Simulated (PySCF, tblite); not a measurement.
# C₆H₁₄SeSi: geometry, infrared bands and NMR shifts

What infrared bands and NMR shifts should C₆H₁₄SeSi (`C=CC[Se][SiH2]C(C)C`) show?

Computed with tblite 0.8.0 and PySCF 2.14.0, with density-fitted response routines of our own, on a single molecule in the gas phase. Atoms are numbered from 0 throughout.

## 1. The starting structure

22 atoms, charge 0, multiplicity 1; geometry from: force field or distance geometry start.

Bonds of the start (Å): C0–C1 1.33, C1–C2 1.50, C2–Se3 1.95, Se3–Si4 2.26, Si4–C5 1.82, C5–C6 1.49, C5–C7 1.54, C0–H8 1.08, C0–H9 1.06, C1–H10 1.10, C2–H11 1.11, C2–H12 1.10, Si4–H13 1.50, Si4–H14 1.47, C5–H15 1.11, C6–H16 1.11, C6–H17 1.12, C6–H18 1.11, C7–H19 1.12, C7–H20 1.12, C7–H21 1.09.

## 2. Relaxing the molecule with GFN2-xTB

The job: settings as JSON, then the geometry in Å.

```
{"job": {"kind": "relax", "xc": "GFN2-xTB", "basis": "xTB"}, "charge": 0, "multiplicity": 1}
C     -3.868600     0.799400    -0.061800
C     -3.382100    -0.160800     0.711800
C     -2.588500    -1.261200     0.063200
Se    -0.765400    -1.301800     0.756300
Si     0.365500     0.212600    -0.485800
C      2.180500     0.039600    -0.467600
C      2.729800    -1.101300     0.321800
C      2.766400     1.383400    -0.002800
H     -4.443000     1.613400     0.358900
H     -3.696800     0.740900    -1.108900
H     -3.535800    -0.160000     1.804200
H     -3.090000    -2.242100     0.155900
H     -2.512600    -0.968900    -0.997100
H     -0.074300    -0.008500    -1.900400
H     -0.142700     1.547900    -0.130600
H      2.543500    -0.086900    -1.512400
H      2.708500    -0.925000     1.421700
H      3.815900    -1.178300     0.054400
H      2.303800    -2.088100     0.056400
H      2.715600     2.023300    -0.919800
H      2.143100     1.841700     0.801000
H      3.816700     1.299900     0.279300
```

Started as:

```bash
$ OMP_NUM_THREADS=1 python probes_run.py task.json out
```

This one command runs all jobs of the session in turn.

The program printed:

```text
step      E/eV     max force
  0    -676.34867    2.715
  1    -676.57952    0.930
  2    -676.65096    0.600
  3    -676.69431    0.651
  4    -676.73089    0.508
  5    -676.75455    0.313
  6    -676.77087    0.291
  7    -676.78673    0.304
  8    -676.80364    0.311
  9    -676.81882    0.273
 10    -676.82977    0.233
 11    -676.83763    0.226
 12    -676.84508    0.229
 13    -676.85323    0.279
 14    -676.86093    0.211
 15    -676.86715    0.173
 16    -676.87142    0.122
 17    -676.87425    0.136
 18    -676.87640    0.105
 19    -676.87832    0.108
 20    -676.88039    0.099
 21    -676.88320    0.148
 22    -676.88734    0.197
 23    -676.89295    0.182
 24    -676.89900    0.199
 25    -676.90404    0.138
 26    -676.90825    0.150
 27    -676.91276    0.153
 28    -676.91707    0.146
 29    -676.92037    0.116
 30    -676.92261    0.100
 31    -676.92431    0.088
 32    -676.92583    0.088
 33    -676.92704    0.080
 34    -676.92790    0.065
 35    -676.92860    0.067
 36    -676.92923    0.077
 37    -676.92988    0.072
 38    -676.93047    0.053
 39    -676.93099    0.058
 40    -676.93130    0.064
 41    -676.93164    0.038
 42    -676.93188    0.042
 43    -676.93215    0.046
 44    -676.93250    0.074
 45    -676.93299    0.079
 46    -676.93354    0.048
 47    -676.93405    0.047
 48    -676.93451    0.056
 49    -676.93504    0.087
 50    -676.93572    0.089
 51    -676.93647    0.055
 52    -676.93715    0.054
 53    -676.93775    0.055
 54    -676.93836    0.075
 55    -676.93903    0.066
 56    -676.93966    0.053
 57    -676.94017    0.039
 58    -676.94060    0.063
 59    -676.94109    0.076
 60    -676.94164    0.068
 61    -676.94216    0.046
 62    -676.94260    0.046
 63    -676.94304    0.046
 64    -676.94362    0.065
 65    -676.94438    0.072
 66    -676.94510    0.058
 67    -676.94563    0.042
 68    -676.94608    0.045
 69    -676.94657    0.073
 70    -676.94717    0.087
 71    -676.94780    0.070
 72    -676.94835    0.060
 73    -676.94884    0.057
 74    -676.94935    0.074
 75    -676.95005    0.089
 76    -676.95077    0.068
 77    -676.95136    0.062
 78    -676.95185    0.045
 79    -676.95236    0.063
 80    -676.95296    0.068
 81    -676.95352    0.061
 82    -676.95395    0.061
 83    -676.95433    0.045
 84    -676.95474    0.057
 85    -676.95513    0.044
 86    -676.95542    0.037
 87    -676.95561    0.030
 88    -676.95579    0.039
 89    -676.95605    0.043
 90    -676.95633    0.032
 91    -676.95653    0.036
 92    -676.95670    0.035
 93    -676.95689    0.029
 94    -676.95709    0.026
 95    -676.95725    0.031
 96    -676.95736    0.028
 97    -676.95744    0.028
 98    -676.95753    0.025
 99    -676.95764    0.019
100    -676.95774    0.024
101    -676.95783    0.026
102    -676.95793    0.026
103    -676.95805    0.024
104    -676.95817    0.024
105    -676.95827    0.021
106    -676.95835    0.019
107    -676.95844    0.017
108    -676.95854    0.019
109    -676.95863    0.019
110    -676.95870    0.019
111    -676.95876    0.025
112    -676.95885    0.028
113    -676.95896    0.026
114    -676.95911    0.029
115    -676.95924    0.027
116    -676.95938    0.027
117    -676.95957    0.036
118    -676.95981    0.039
119    -676.96008    0.037
120    -676.96036    0.040
121    -676.96067    0.040
122    -676.96102    0.048
123    -676.96134    0.036
124    -676.96156    0.032
125    -676.96169    0.043
126    -676.96190    0.032
127    -676.96214    0.029
128    -676.96233    0.030
129    -676.96258    0.035
130    -676.96291    0.043
131    -676.96342    0.050
132    -676.96408    0.056
133    -676.96488    0.067
134    -676.96588    0.079
135    -676.96738    0.093
136    -676.96928    0.120
137    -676.96980    0.131
138    -676.97316    0.125
139    -676.97494    0.101
140    -676.97655    0.106
141    -676.97796    0.117
142    -676.97946    0.100
143    -676.98120    0.082
144    -676.98222    0.082
145    -676.98325    0.079
146    -676.98471    0.096
147    -676.98620    0.101
148    -676.98793    0.094
149    -676.98929    0.079
150    -676.98998    0.097
151    -676.99137    0.063
152    -676.99229    0.063
153    -676.99308    0.050
154    -676.99347    0.043
155    -676.99381    0.039
156    -676.99409    0.041
157    -676.99428    0.043
158    -676.99443    0.026
159    -676.99458    0.026
160    -676.99471    0.023
161    -676.99482    0.020
162    -676.99492    0.018
163    -676.99501    0.019
164    -676.99508    0.020
165    -676.99516    0.024
166    -676.99529    0.031
167    -676.99547    0.034
168    -676.99571    0.031
169    -676.99595    0.032
170    -676.99620    0.031
171    -676.99648    0.047
172    -676.99681    0.046
173    -676.99718    0.048
174    -676.99753    0.043
175    -676.99783    0.049
176    -676.99813    0.041
177    -676.99845    0.036
178    -676.99864    0.032
179    -676.99879    0.029
180    -676.99886    0.017
181    -676.99893    0.015
182    -676.99900    0.025
183    -676.99911    0.031
184    -676.99923    0.028
185    -676.99937    0.021
186    -676.99949    0.023
187    -676.99960    0.028
188    -676.99973    0.031
189    -676.99986    0.024
190    -676.99996    0.020
191    -677.00002    0.019
192    -677.00007    0.014
193    -677.00012    0.012
194    -677.00017    0.012
195    -677.00021    0.013
196    -677.00024    0.014
197    -677.00030    0.015
198    -677.00039    0.018
199    -677.00050    0.019
200    -677.00061    0.021
201    -677.00069    0.019
202    -677.00077    0.018
203    -677.00085    0.018
204    -677.00094    0.021
205    -677.00101    0.023
206    -677.00109    0.025
207    -677.00118    0.025
208    -677.00128    0.020
209    -677.00136    0.022
210    -677.00143    0.020
211    -677.00149    0.017
212    -677.00155    0.019
213    -677.00162    0.019
214    -677.00166    0.019
215    -677.00169    0.012
216    -677.00171    0.010
```

Step by step: (not every step is listed)

```csv
step,energy from step 0 (eV),largest force (eV/Å)
0,0.0000,2.7154
1,-0.2309,0.9301
2,-0.3023,0.5996
3,-0.3456,0.6511
4,-0.3822,0.5084
5,-0.4059,0.3132
6,-0.4222,0.2913
7,-0.4381,0.3044
8,-0.4550,0.3108
28,-0.5684,0.1460
48,-0.5858,0.0565
68,-0.5974,0.0453
88,-0.6071,0.0388
108,-0.6099,0.0188
128,-0.6137,0.0298
148,-0.6393,0.0936
168,-0.6470,0.0308
188,-0.6511,0.0309
208,-0.6526,0.0199
211,-0.6528,0.0166
212,-0.6529,0.0190
213,-0.6530,0.0191
214,-0.6530,0.0186
215,-0.6530,0.0124
216,-0.6530,0.0099
```

Distances of close pairs at the start and the end, largest changes first:

```csv
bond,before (Å),after (Å),change (Å)
Si4–C5,1.823,1.906,+0.083
C2–Se3,1.951,1.987,+0.037
C5–C6,1.492,1.526,+0.034
C7–H19,1.119,1.087,-0.032
C6–H17,1.121,1.089,-0.032
Si4–H13,1.498,1.468,-0.030
C7–H20,1.116,1.088,-0.028
C6–H16,1.114,1.088,-0.026
```

The end geometry stands in the next job.

## 3. Infrared spectrum with GFN2-xTB

The job: settings as JSON, then the geometry in Å.

```
{"job": {"kind": "ir", "xc": "GFN2-xTB", "basis": "xTB"}, "charge": 0, "multiplicity": 1}
C     -3.440652     0.874837     0.193400
C     -3.170842    -0.376599     0.523007
C     -2.617341    -1.376460    -0.414940
Se    -0.747049    -1.842653     0.069319
Si     0.167938     0.205256    -0.335339
C      2.057960    -0.029421    -0.405296
C      2.571476    -0.774139     0.823462
C      2.757333     1.316177    -0.550051
H     -3.840257     1.577246     0.904099
H     -3.286301     1.240876    -0.808768
H     -3.327513    -0.726107     1.535181
H     -3.154775    -2.324247    -0.361277
H     -2.596377    -1.014276    -1.442565
H     -0.359863     0.687065    -1.617087
H     -0.229395     1.134556     0.727461
H      2.298065    -0.632733    -1.287966
H      2.388298    -0.195817     1.727166
H      3.642977    -0.954242     0.745727
H      2.070441    -1.737885     0.925411
H      2.409413     1.842958    -1.435381
H      2.561258     1.944070     0.316206
H      3.834793     1.180922    -0.634187
```

The program printed:

```text
mode    cm-1     km/mol
  1      28.8      0.03
  2      46.0      0.15
  3      50.9      1.13
  4      69.7      0.46
  5      98.2      0.54
  6     143.7      0.19
  7     224.2      0.52
  8     227.4      0.86
  9     232.6      0.66
 10     236.9      1.34
 11     302.9      1.15
 12     374.4      4.11
 13     390.4      2.56
 14     407.8     28.00
 15     481.3     57.75
 16     510.5      6.32
 17     562.1      2.19
 18     659.9    122.97
 19     679.3     25.56
 20     694.8    395.74
 21     775.4    218.49
 22     833.6     10.57
 23     889.8     17.20
 24     945.8      4.43
 25     948.3     13.50
 26     949.7      3.75
 27     994.2      1.73
 28    1010.5     14.80
 29    1040.6     18.77
 30    1057.0      2.50
 31    1136.1      1.99
 32    1158.7      2.52
 33    1177.7      0.67
 34    1183.4     21.29
 35    1273.2      1.79
 36    1284.8      0.83
 37    1300.2      0.12
 38    1401.5      0.01
 39    1413.3      3.68
 40    1426.0      1.13
 41    1429.5      2.45
 42    1494.1      1.53
 43    1504.6      2.63
 44    1510.0      1.99
 45    1513.1      5.31
 46    1699.8      6.86
 47    2212.1    329.62
 48    2226.9    163.54
 49    2918.1     40.28
 50    2967.4      6.74
 51    2974.8     17.72
 52    2991.7     49.32
 53    3009.6      4.59
 54    3012.4     86.50
 55    3023.9      2.38
 56    3029.9     67.15
 57    3036.8     24.23
 58    3060.7     17.73
 59    3098.1     18.42
 60    3130.7     36.86
```

Which atoms move in the most intense modes:

```csv
cm⁻¹,km/mol,atoms
481,57.8,"H14 30 %, H13 28 %, Si4 20 %"
660,123.0,"H14 35 %, C5 25 %, H13 12 %"
695,395.7,"H13 26 %, Si4 25 %, H14 21 %"
775,218.5,"H13 48 %, H14 46 %"
2212,329.6,"H13 80 %, H14 16 %"
2227,163.5,"H14 81 %, H13 17 %"
3012,86.5,"H21 49 %, H17 35 %"
3030,67.2,"H20 53 %, H19 20 %, H16 16 %"
```

## 4. Nuclear shieldings: PBE0/pcSseg-1

The job, as its differences from that of step 3:

```diff
@@ -1,2 +1,2 @@
-{"job": {"kind": "ir", "xc": "GFN2-xTB", "basis": "xTB"}, "charge": 0, "multiplicity": 1}
+{"job": {"kind": "nmr", "xc": "PBE0", "basis": "pcSseg-1"}, "charge": 0, "multiplicity": 1}
 C     -3.440652     0.874837     0.193400
```

Method: GIAO PBE0/pcSseg-1 NMR shielding, non-relativistic, gas phase.

The program printed:

```text
coarse grid: 79432 points
cycle   1  E = -2927.0574476590  dE = -4.209e-01  |g| = 7.718e-01  |ddm| = 4.174e+00
cycle   2  E = -2927.0537523926  dE =  3.695e-03  |g| = 5.813e-01  |ddm| = 8.060e-01
cycle   3  E = -2927.1121839925  dE = -5.843e-02  |g| = 1.461e-01  |ddm| = 5.404e-01
cycle   4  E = -2927.1175006177  dE = -5.317e-03  |g| = 3.454e-02  |ddm| = 1.781e-01
cycle   5  E = -2927.1177893998  dE = -2.888e-04  |g| = 1.324e-02  |ddm| = 4.872e-02
cycle   6  E = -2927.1178315105  dE = -4.211e-05  |g| = 2.902e-03  |ddm| = 1.247e-02
cycle   7  E = -2927.1178335012  dE = -1.991e-06  |g| = 1.071e-03  |ddm| = 3.185e-03
final grid: 167456 points
cycle   8  E = -2927.1177616723  dE =  1.251e-07  |g| = 1.469e-03  |ddm| = 3.321e-03
cycle   9  E = -2927.1177609507  dE =  7.216e-07  |g| = 2.230e-03  |ddm| = 2.859e-03
cycle  10  E = -2927.1177621535  dE = -1.203e-06  |g| = 2.622e-04  |ddm| = 1.796e-03
cycle  11  E = -2927.1177621702  dE = -1.673e-08  |g| = 1.431e-05  |ddm| = 2.344e-04
cycle  12  E = -2927.1177621703  dE = -3.365e-11  |g| = 6.924e-06  |ddm| = 2.533e-05
converged SCF energy = -2927.1177621703

GIAO shielding tensors (ppm)
atom      isotropic    diamagn.    paramagn.     s11        s22        s33       span
  0 C       67.424     254.582    -187.159    -40.418     83.329    159.361    199.779
  1 C       42.453     256.998    -214.544    -77.932     49.234    156.058    233.989
  2 C      150.613     250.441     -99.828    131.563    155.585    164.691     33.128
  3 Se    1986.612    3005.064   -1018.451   1627.970   1759.162   2572.704    944.734
  4 Si     361.449     883.128    -521.679    323.737    343.122    417.489     93.753
  5 C      169.843     252.481     -82.638    164.029    169.655    175.845     11.815
  6 C      164.856     248.894     -84.038    150.593    159.661    184.314     33.721
  7 C      166.037     247.227     -81.189    152.801    156.733    188.578     35.777
  8 H       26.527      28.924      -2.397     23.450     25.710     30.421      6.971
  9 H       26.494      31.728      -5.234     22.232     26.037     31.212      8.980
 10 H       25.610      30.956      -5.346     22.166     25.572     29.091      6.926
 11 H       28.483      30.364      -1.881     22.227     26.423     36.799     14.572
 12 H       28.408      32.205      -3.797     22.901     26.593     35.729     12.828
 13 H       27.075      33.044      -5.969     22.829     26.402     31.994      9.165
 14 H       27.138      33.057      -5.919     22.868     27.243     31.303      8.435
 15 H       30.328      33.406      -3.078     26.401     28.971     35.613      9.212
 16 H       30.859      31.636      -0.777     27.468     28.914     36.195      8.727
 17 H       30.478      29.795       0.683     25.911     27.555     37.969     12.058
 18 H       30.425      32.066      -1.642     23.315     32.535     35.425     12.110
 19 H       30.406      30.181       0.225     25.249     28.537     37.433     12.184
 20 H       30.837      30.594       0.243     26.807     29.232     36.473      9.666
 21 H       30.368      28.760       1.607     25.746     27.543     37.813     12.066
```

Run time: 48 s. Hardware: 1 thread of Arm Neoverse V2, shared host; peak memory 1.1 GiB.

The references, computed at this level on geometries of the same kind, shield at (ppm): 1H TMS 31.72, 13C TMS 186.9, 29Si TMS 349.2, 77Se Me2Se 1758. Their shielding less the atom's gives the shift. The references are single molecules in the gas phase. Atoms listed in one row are averaged.

```csv
atoms,environment,σ (ppm),δ (ppm)
C1,alkene CH,42.5,144.5
C0,terminal =CH2 carbon,67.4,119.5
C2,allylic sp3 CH2 bonded to Se,150.6,36.3
"C6, C7",methyl carbon,165.4,21.5
C5,sp3 CH bonded to Si,169.8,17.1
H10,hydrogen on an alkene CH,25.61,6.11
H9,hydrogen on a terminal =CH2 carbon,26.49,5.22
H8,hydrogen on a terminal =CH2 carbon,26.53,5.19
"H13, H14","hydrogen on a silicon bonded to C, Se",27.11,4.61
"H11, H12",hydrogen on an allylic sp3 CH2 bonded to Se,28.45,3.27
H15,hydrogen on an sp3 CH bonded to Si,30.33,1.39
"H16, H17, H18, H19, H20, H21",hydrogen on a methyl carbon,30.56,1.15
Se3,"selenium bonded to C, Si",1987,-228
Si4,"silicon bonded to C, Se, 2 H",361.4,-12.3
```

The run also stored atomic charges by several schemes (e):

```csv
atoms,Mulliken,IAO,Hirshfeld,ESP fit
C0,-0.15,-0.32,-0.10,-0.51
C1,-0.20,-0.13,-0.04,-0.04
C2,-0.25,-0.35,-0.08,-0.35
Se3,-0.39,-0.13,-0.06,-0.21
Si4,0.68,0.62,0.28,-0.16
C5,-0.61,-0.35,-0.10,0.48
"C6, C7",-0.24,-0.41,-0.12,-0.58
```

Mayer bond orders: C0–C1 1.95, C1–C2 1.02, C2–Se3 1.00, Se3–Si4 0.92, Si4–C5 0.90, C5–C6 1.03, C5–C7 1.03.

## 5. What came out

| quantity | value |
| --- | --- |
| strongest single infrared mode (GFN2-xTB) | 695 cm⁻¹, 396 km/mol |
| zero-point energy (GFN2-xTB) | 112.2 kcal/mol |
| 13C shifts against TMS (PBE0/pcSseg-1, means over atoms taken as alike) | 144.5, 119.5, 36.3, 21.5, 17.1 ppm |
| 1H shifts against TMS (PBE0/pcSseg-1, means over atoms taken as alike) | 6.11, 5.22, 5.19, 4.61, 3.27, 1.39, 1.15 ppm |
| 77Se shifts against Me2Se (PBE0/pcSseg-1) | -228 ppm |
| 29Si shifts against TMS (PBE0/pcSseg-1) | -12.3 ppm |

In words: The optimisation took 216 steps and gained 0.653 eV; among the close pairs (by a distance rule), Si4–C5 changed most, from 1.823 to 1.906 Å. No mode is imaginary among the 60: a minimum at this level. The strongest single mode, at 695 cm⁻¹, is spread over several atoms, H13, Si4, H14 among them. GFN2-xTB is a fitted tight-binding method: band positions and strengths are rough. Its intensities can rank the bands wrongly. C1 (alkene CH) lies farthest downfield among carbon, at 144.5 ppm; an sp2 carbon of a C=C bond. The most deshielded hydrogen is H10 (hydrogen on an alkene CH), at 6.11 ppm: a vinylic proton, deshielded by the sp2 carbon and the C=C anisotropy. At PBE0/pcSseg-1: The largest span, 945 ppm, is at Se3, where the paramagnetic term is -1018 ppm. Spin-orbit coupling is left out, which matters for shieldings and couplings at and beside the heavy atoms.
